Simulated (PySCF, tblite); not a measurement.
# C5H9GeNSe: geometry, infrared bands and NMR shifts

Wanted: the infrared bands and NMR shifts of C5H9GeNSe (`C[C@@H]1[GeH2][CH2][C@H]1[Se]C#N`), by calculation.

Computed with tblite 0.8.0 and PySCF 2.14.0, with density-fitted response routines of our own, on a single molecule in the gas phase. Atoms count from 0, in the outputs and in this text.

### 1 Starting geometry

17 atoms, charge 0, multiplicity 1; geometry from: force field or distance geometry start.

Bonds of the start (Å): C0–C1 1.52, C1–Ge2 1.93, Ge2–C3 1.92, C3–C4 1.53, C4–Se5 1.96, Se5–C6 1.90, C6–N7 1.16, C4–C1 1.55, C0–H8 1.11, C0–H9 1.12, C0–H10 1.10, C1–H11 1.10, Ge2–H12 1.54, Ge2–H13 1.55, C3–H14 1.10, C3–H15 1.13, C4–H16 1.11.

### 2 Relaxing the molecule with GFN2-xTB

Job settings and geometry (Å):

```
{"job": {"kind": "relax", "xc": "GFN2-xTB", "basis": "xTB"}, "charge": 0, "multiplicity": 1}
C     -0.368700     1.684400     0.445400
C     -0.134000     0.468200    -0.442900
Ge    -1.767700    -0.482300    -0.828100
C     -0.644400    -1.692600     0.150400
C      0.512500    -0.711600     0.333500
Se     2.142800    -1.348600    -0.547000
C      3.123400     0.163900     0.053300
N      3.723100     1.087800     0.428900
H     -0.944700     1.409500     1.359600
H     -0.956600     2.445400    -0.119700
H      0.590900     2.129900     0.748100
H      0.407200     0.728000    -1.365000
H     -1.912800    -0.855300    -2.318500
H     -2.982900     0.025200    -0.007500
H     -0.385600    -2.580700    -0.450500
H     -1.105600    -1.971800     1.144900
H      0.696100    -0.487500     1.405200
```

The run is started by

```console
OMP_NUM_THREADS=1 python probes_run.py task.json out
```

This one command runs all jobs of the session in turn.

What it wrote:

```text
step      E/eV     max force
  0    -631.44888    2.471
  1    -631.62355    4.564
  2    -631.68758    2.708
  3    -631.80862    0.672
  4    -631.84935    0.441
  5    -631.89467    0.894
  6    -631.92691    0.708
  7    -631.95571    0.347
  8    -631.96922    0.242
  9    -631.97863    0.328
 10    -631.98621    0.291
 11    -631.99211    0.200
 12    -631.99609    0.131
 13    -631.99864    0.121
 14    -632.00103    0.170
 15    -632.00339    0.156
 16    -632.00492    0.088
 17    -632.00567    0.055
 18    -632.00612    0.059
 19    -632.00654    0.057
 20    -632.00705    0.077
 21    -632.00762    0.070
 22    -632.00824    0.068
 23    -632.00888    0.061
 24    -632.00950    0.057
 25    -632.01007    0.063
 26    -632.01062    0.081
 27    -632.01120    0.090
 28    -632.01175    0.064
 29    -632.01220    0.049
 30    -632.01255    0.042
 31    -632.01288    0.047
 32    -632.01323    0.057
 33    -632.01359    0.064
 34    -632.01395    0.055
 35    -632.01430    0.046
 36    -632.01465    0.045
 37    -632.01498    0.043
 38    -632.01530    0.046
 39    -632.01563    0.051
 40    -632.01600    0.045
 41    -632.01640    0.048
 42    -632.01680    0.049
 43    -632.01716    0.044
 44    -632.01746    0.042
 45    -632.01772    0.036
 46    -632.01797    0.039
 47    -632.01826    0.040
 48    -632.01863    0.058
 49    -632.01914    0.064
 50    -632.01984    0.061
 51    -632.02078    0.088
 52    -632.02202    0.113
 53    -632.02357    0.121
 54    -632.02525    0.126
 55    -632.02660    0.091
 56    -632.02757    0.067
 57    -632.02858    0.097
 58    -632.02976    0.126
 59    -632.03109    0.094
 60    -632.03130    0.286
 61    -632.03328    0.100
 62    -632.03416    0.090
 63    -632.03657    0.092
 64    -632.03764    0.107
 65    -632.04014    0.110
 66    -632.04139    0.095
 67    -632.04224    0.114
 68    -632.04318    0.130
 69    -632.04419    0.133
 70    -632.04634    0.063
 71    -632.04700    0.056
 72    -632.04775    0.065
 73    -632.04819    0.061
 74    -632.04880    0.049
 75    -632.04936    0.051
 76    -632.04987    0.064
 77    -632.05030    0.060
 78    -632.05078    0.052
 79    -632.05129    0.045
 80    -632.05172    0.050
 81    -632.05206    0.060
 82    -632.05239    0.043
 83    -632.05284    0.063
 84    -632.05343    0.057
 85    -632.05395    0.052
 86    -632.05436    0.061
 87    -632.05475    0.049
 88    -632.05526    0.064
 89    -632.05573    0.048
 90    -632.05603    0.045
 91    -632.05620    0.033
 92    -632.05641    0.035
 93    -632.05671    0.042
 94    -632.05701    0.036
 95    -632.05719    0.026
 96    -632.05730    0.027
 97    -632.05742    0.032
 98    -632.05759    0.034
 99    -632.05778    0.030
100    -632.05794    0.028
101    -632.05805    0.025
102    -632.05815    0.026
103    -632.05824    0.031
104    -632.05831    0.018
105    -632.05836    0.018
106    -632.05841    0.024
107    -632.05847    0.023
108    -632.05855    0.027
109    -632.05868    0.026
110    -632.05880    0.031
111    -632.05900    0.035
112    -632.05931    0.045
113    -632.05972    0.057
114    -632.06011    0.049
115    -632.06047    0.052
116    -632.06091    0.052
117    -632.06157    0.106
118    -632.06250    0.147
119    -632.06355    0.152
120    -632.06345    0.475
121    -632.06514    0.095
122    -632.06571    0.070
123    -632.06684    0.091
124    -632.06765    0.147
125    -632.06918    0.128
126    -632.06997    0.085
127    -632.07042    0.154
128    -632.07066    0.095
129    -632.07113    0.060
130    -632.07188    0.233
131    -632.07248    0.190
132    -632.07343    0.117
133    -632.07455    0.135
134    -632.07603    0.155
135    -632.07648    0.290
136    -632.07401    0.864
137    -632.07784    0.112
138    -632.07823    0.129
139    -632.07871    0.045
140    -632.07919    0.158
141    -632.07951    0.117
142    -632.08011    0.051
143    -632.08034    0.043
144    -632.08064    0.045
145    -632.08076    0.036
146    -632.08084    0.054
147    -632.08093    0.059
148    -632.08103    0.079
149    -632.08115    0.039
150    -632.08129    0.054
151    -632.08146    0.029
152    -632.08164    0.033
153    -632.08184    0.035
154    -632.08206    0.033
155    -632.08224    0.063
156    -632.08232    0.065
157    -632.08242    0.018
158    -632.08247    0.021
159    -632.08255    0.020
160    -632.08259    0.014
161    -632.08261    0.011
162    -632.08263    0.016
163    -632.08264    0.020
164    -632.08266    0.025
165    -632.08267    0.027
166    -632.08268    0.027
167    -632.08271    0.026
168    -632.08274    0.022
169    -632.08279    0.018
170    -632.08284    0.019
171    -632.08287    0.016
172    -632.08290    0.012
173    -632.08293    0.012
174    -632.08295    0.009
```

Relaxation path: (not every step is listed)

```csv
step,energy from step 0 (eV),largest force (eV/Å)
0,0.0000,2.4711
1,-0.1747,4.5642
2,-0.2387,2.7078
3,-0.3597,0.6723
4,-0.4005,0.4413
5,-0.4458,0.8940
6,-0.4780,0.7079
7,-0.5068,0.3475
8,-0.5203,0.2419
24,-0.5606,0.0570
40,-0.5671,0.0447
56,-0.5787,0.0671
72,-0.5989,0.0653
88,-0.6064,0.0638
104,-0.6094,0.0181
120,-0.6146,0.4748
136,-0.6251,0.8644
152,-0.6328,0.0330
168,-0.6339,0.0225
169,-0.6339,0.0177
170,-0.6340,0.0187
171,-0.6340,0.0161
172,-0.6340,0.0122
173,-0.6341,0.0124
174,-0.6341,0.0090
```

Close pairs (by a distance rule), those that changed most:

```csv
bond,before (Å),after (Å),change (Å)
Se5–C6,1.900,1.810,-0.090
C1–Ge2,1.929,2.011,+0.082
Ge2–C3,1.919,1.994,+0.074
C4–Se5,1.959,2.008,+0.049
Ge2–H13,1.552,1.506,-0.046
C3–H15,1.131,1.087,-0.044
Ge2–H12,1.543,1.511,-0.032
C0–H9,1.115,1.088,-0.027
```

The end geometry stands in the next job.

### 3 Vibrational analysis with GFN2-xTB

Job settings and geometry (Å):

```
{"job": {"kind": "ir", "xc": "GFN2-xTB", "basis": "xTB"}, "charge": 0, "multiplicity": 1}
C     -0.066139     1.835449     0.028192
C     -0.252887     0.457930    -0.571694
Ge    -1.991503    -0.549603    -0.497360
C     -0.550146    -1.872419    -0.112727
C      0.366271    -0.696191     0.220024
Se     2.292771    -1.072987    -0.204391
C      2.969778     0.257284     0.819242
N      3.403180     1.095365     1.473775
H     -0.467933     1.871175     1.040038
H     -0.577734     2.584273    -0.573245
H      0.992017     2.093309     0.074003
H      0.118839     0.444115    -1.600690
H     -2.855258    -0.736734    -1.723343
H     -2.875383    -0.231887     0.679315
H     -0.235754    -2.375542    -1.028202
H     -0.632675    -2.615247     0.677000
H      0.355558    -0.476260     1.290154
```

What it wrote:

```text
mode    cm-1     km/mol
  1      25.7      2.05
  2      66.8      2.27
  3      98.5      4.29
  4     152.8      0.80
  5     190.3      1.42
  6     204.3      0.16
  7     235.1      0.62
  8     281.2      0.32
  9     344.7      8.89
 10     373.1      4.66
 11     395.5     29.14
 12     426.5      3.32
 13     488.7      3.96
 14     521.3     16.35
 15     532.3     72.45
 16     552.5     59.81
 17     601.3     29.01
 18     679.3     19.80
 19     757.6     50.89
 20     797.3    349.78
 21     891.9     27.79
 22     984.9     10.48
 23     997.7      4.97
 24    1057.1      6.00
 25    1098.4     23.93
 26    1117.2     15.97
 27    1134.0      6.10
 28    1149.9     11.09
 29    1205.7     34.01
 30    1240.3      3.09
 31    1301.7      3.23
 32    1414.2      6.12
 33    1443.4      2.88
 34    1488.8      5.27
 35    1492.3      4.35
 36    1883.9    362.89
 37    1988.5    442.02
 38    2275.6    321.88
 39    2918.5     26.90
 40    2934.3     19.16
 41    2962.6     25.65
 42    3002.9     20.84
 43    3007.1     29.08
 44    3014.0     24.10
 45    3026.8     19.04
```

The strongest bands and the atoms that carry them (share of the mass-weighted mode):

```csv
cm⁻¹,km/mol,atoms
532,72.5,"H13 34 %, H12 14 %, N7 12 %"
552,59.8,"H13 22 %, C4 17 %, C1 14 %, H12 10 %"
758,50.9,"H15 27 %, H14 27 %, C3 23 %"
797,349.8,"H13 50 %, H12 45 %"
1206,34.0,"H16 39 %, H11 18 %, H14 10 %"
1884,362.9,"H12 74 %, H13 25 %"
1988,442.0,"H13 74 %, H12 24 %"
2276,321.9,"C6 56 %, N7 44 %"
```

### 4 Nuclear shieldings: PBE0/pcSseg-1

The job, as its differences from that of step 3:

```diff
@@ -1,2 +1,2 @@
-{"job": {"kind": "ir", "xc": "GFN2-xTB", "basis": "xTB"}, "charge": 0, "multiplicity": 1}
+{"job": {"kind": "nmr", "xc": "PBE0", "basis": "pcSseg-1"}, "charge": 0, "multiplicity": 1}
 C     -0.066139     1.835449     0.028192
```

Level: GIAO PBE0/pcSseg-1 NMR shielding, non-relativistic, gas phase.

What it wrote:

```text
coarse grid: 68016 points
cycle   1  E = -4727.7287219477  dE = -7.020e-01  |g| = 1.195e+00  |ddm| = 4.128e+00
cycle   2  E = -4727.5182609535  dE =  2.105e-01  |g| = 1.425e+00  |ddm| = 1.495e+00
cycle   3  E = -4727.7905072407  dE = -2.722e-01  |g| = 5.341e-01  |ddm| = 1.234e+00
cycle   4  E = -4727.8492577518  dE = -5.875e-02  |g| = 1.359e-01  |ddm| = 3.746e-01
cycle   5  E = -4727.8521900023  dE = -2.932e-03  |g| = 2.951e-02  |ddm| = 1.089e-01
cycle   6  E = -4727.8523782391  dE = -1.882e-04  |g| = 1.133e-02  |ddm| = 3.716e-02
cycle   7  E = -4727.8524087854  dE = -3.055e-05  |g| = 2.455e-03  |ddm| = 1.229e-02
cycle   8  E = -4727.8524097618  dE = -9.764e-07  |g| = 6.636e-04  |ddm| = 2.416e-03
final grid: 141496 points
cycle   9  E = -4727.8523965648  dE =  5.117e-08  |g| = 1.056e-03  |ddm| = 3.031e-03
cycle  10  E = -4727.8523959080  dE =  6.568e-07  |g| = 1.981e-03  |ddm| = 2.436e-03
cycle  11  E = -4727.8523968084  dE = -9.005e-07  |g| = 3.436e-04  |ddm| = 1.596e-03
cycle  12  E = -4727.8523968340  dE = -2.556e-08  |g| = 3.396e-05  |ddm| = 2.387e-04
cycle  13  E = -4727.8523968343  dE = -2.492e-10  |g| = 9.815e-06  |ddm| = 3.842e-05
converged SCF energy = -4727.8523968343

GIAO shielding tensors (ppm)
atom      isotropic    diamagn.    paramagn.     s11        s22        s33       span
  0 C      165.259     245.951     -80.692    152.294    159.675    183.809     31.516
  1 C      134.778     249.950    -115.172    102.009    132.474    169.852     67.842
  2 Ge    1464.054    2757.143   -1293.089   1383.629   1470.131   1538.402    154.773
  3 C      163.753     250.679     -86.927    134.462    162.763    194.033     59.571
  4 C      123.955     249.185    -125.230     94.247    126.032    151.587     57.340
  5 Se    1553.637    2996.502   -1442.864   1015.465   1577.981   2067.465   1051.999
  6 C       67.804     262.624    -194.820    -48.919    -42.011    294.341    343.260
  7 N      -88.001     337.738    -425.739   -277.543   -235.221    248.761    526.304
  8 H       30.265      31.375      -1.110     26.523     28.816     35.457      8.934
  9 H       30.344      29.418       0.927     25.564     27.420     38.048     12.483
 10 H       29.310      31.601      -2.291     23.318     29.441     35.171     11.853
 11 H       28.812      32.355      -3.543     27.541     28.491     30.405      2.864
 12 H       26.751      29.063      -2.313     20.295     21.175     38.783     18.487
 13 H       27.271      29.758      -2.488     21.239     22.436     38.137     16.897
 14 H       30.042      30.781      -0.740     25.333     29.834     34.957      9.624
 15 H       29.679      30.055      -0.375     24.583     26.930     37.526     12.943
 16 H       27.737      33.607      -5.870     24.118     28.147     30.946      6.828
```

Wall time 1.7 min (1 thread of Arm Neoverse N1, shared host); peak memory 1.1 GiB.

The references, computed at this level on geometries of the same kind, shield at (ppm): 1H TMS 31.72, 13C TMS 186.9, 15N NH3 267.7, 77Se Me2Se 1758, 73Ge GeMe4 1331. Their shielding less the atom's gives the shift. The references are single molecules in the gas phase, so shifts against H2O, NH3, PH3, H3PO4 or CFCl3 are not on the usual liquid scales and can be off by tens of ppm. Atoms listed in one row are averaged.

```csv
atoms,environment,σ (ppm),δ (ppm)
C6,nitrile carbon,67.8,119.1
C4,sp3 CH bonded to Se,124.0,63.0
C1,sp3 CH bonded to Ge,134.8,52.1
C3,sp3 CH2 bonded to Ge,163.8,23.2
C0,methyl carbon,165.3,21.7
H12,"hydrogen on a germanium bonded to 2 C, in a 4-membered ring",26.75,4.97
H13,"hydrogen on a germanium bonded to 2 C, in a 4-membered ring",27.27,4.45
H16,hydrogen on an sp3 CH bonded to Se,27.74,3.98
H11,hydrogen on an sp3 CH bonded to Ge,28.81,2.90
H15,hydrogen on an sp3 CH2 bonded to Ge,29.68,2.04
"H8, H9, H10",hydrogen on a methyl carbon,29.97,1.74
H14,hydrogen on an sp3 CH2 bonded to Ge,30.04,1.68
Ge2,"germanium bonded to 2 C, 2 H, in a 4-membered ring",1464,-133
Se5,selenium bonded to 2 C,1554,205
N7,nitrile nitrogen,-88.0,355.7
```

The run also stored atomic charges by several schemes (e):

```csv
atoms,Mulliken,IAO,Hirshfeld,ESP fit
C0,-0.17,-0.42,-0.12,-0.64
C1,-0.46,-0.31,-0.10,0.12
Ge2,0.41,0.59,0.35,0.34
C3,-0.34,-0.50,-0.16,-0.52
C4,-0.33,-0.19,-0.03,-0.19
Se5,0.15,0.26,0.14,-0.02
C6,0.01,-0.08,0.01,0.28
N7,-0.26,-0.24,-0.22,-0.42
```

Mayer bond orders: C0–C1 1.03, C1–Ge2 0.90, Ge2–C3 0.92, C3–C4 0.96, C4–Se5 0.95, Se5–C6 1.04, C6–N7 2.93, C4–C1 0.88.

Ring of atoms C1, Ge2, C3, C4: NICS(0) -3.2, NICS(1) -2.3, NICS(1)zz 4.3 ppm (means of both faces).

### 5 Results

```
                                                              quantity                                         value
                             strongest single infrared mode (GFN2-xTB)                         1988 cm⁻¹, 442 km/mol
                                          zero-point energy (GFN2-xTB)                                 75.4 kcal/mol
                                13C shifts against TMS (PBE0/pcSseg-1)             119.1, 63.0, 52.1, 23.2, 21.7 ppm
1H shifts against TMS (PBE0/pcSseg-1, means over atoms taken as alike)  4.97, 4.45, 3.98, 2.90, 2.04, 1.74, 1.68 ppm
                             73Ge shifts against GeMe4 (PBE0/pcSseg-1)                                      -133 ppm
                             77Se shifts against Me2Se (PBE0/pcSseg-1)                                       205 ppm
                                15N shifts against NH3 (PBE0/pcSseg-1)                                     355.7 ppm
```

In words: Relaxing lowered the energy by 0.634 eV in 174 steps; the close pair that moved most is Se5–C6, from 1.900 to 1.810 Å. All 45 modes are real, so the xTB geometry is a minimum. The strongest single mode, at 1988 cm⁻¹, moves mainly H13. Unscaled tight-binding wavenumbers are off by several per cent, some by more. Its intensities can rank the bands wrongly. The most deshielded carbon is C6 (nitrile carbon), at 119.1 ppm: C≡N carbons fall here, among the sp2 signals but without a proton. At PBE0/pcSseg-1: The widest tensor belongs to Se5: span 1052 ppm, with a paramagnetic part of -1443 ppm. Spin-orbit coupling is left out, which matters for shieldings and couplings at and beside the heavy atoms.
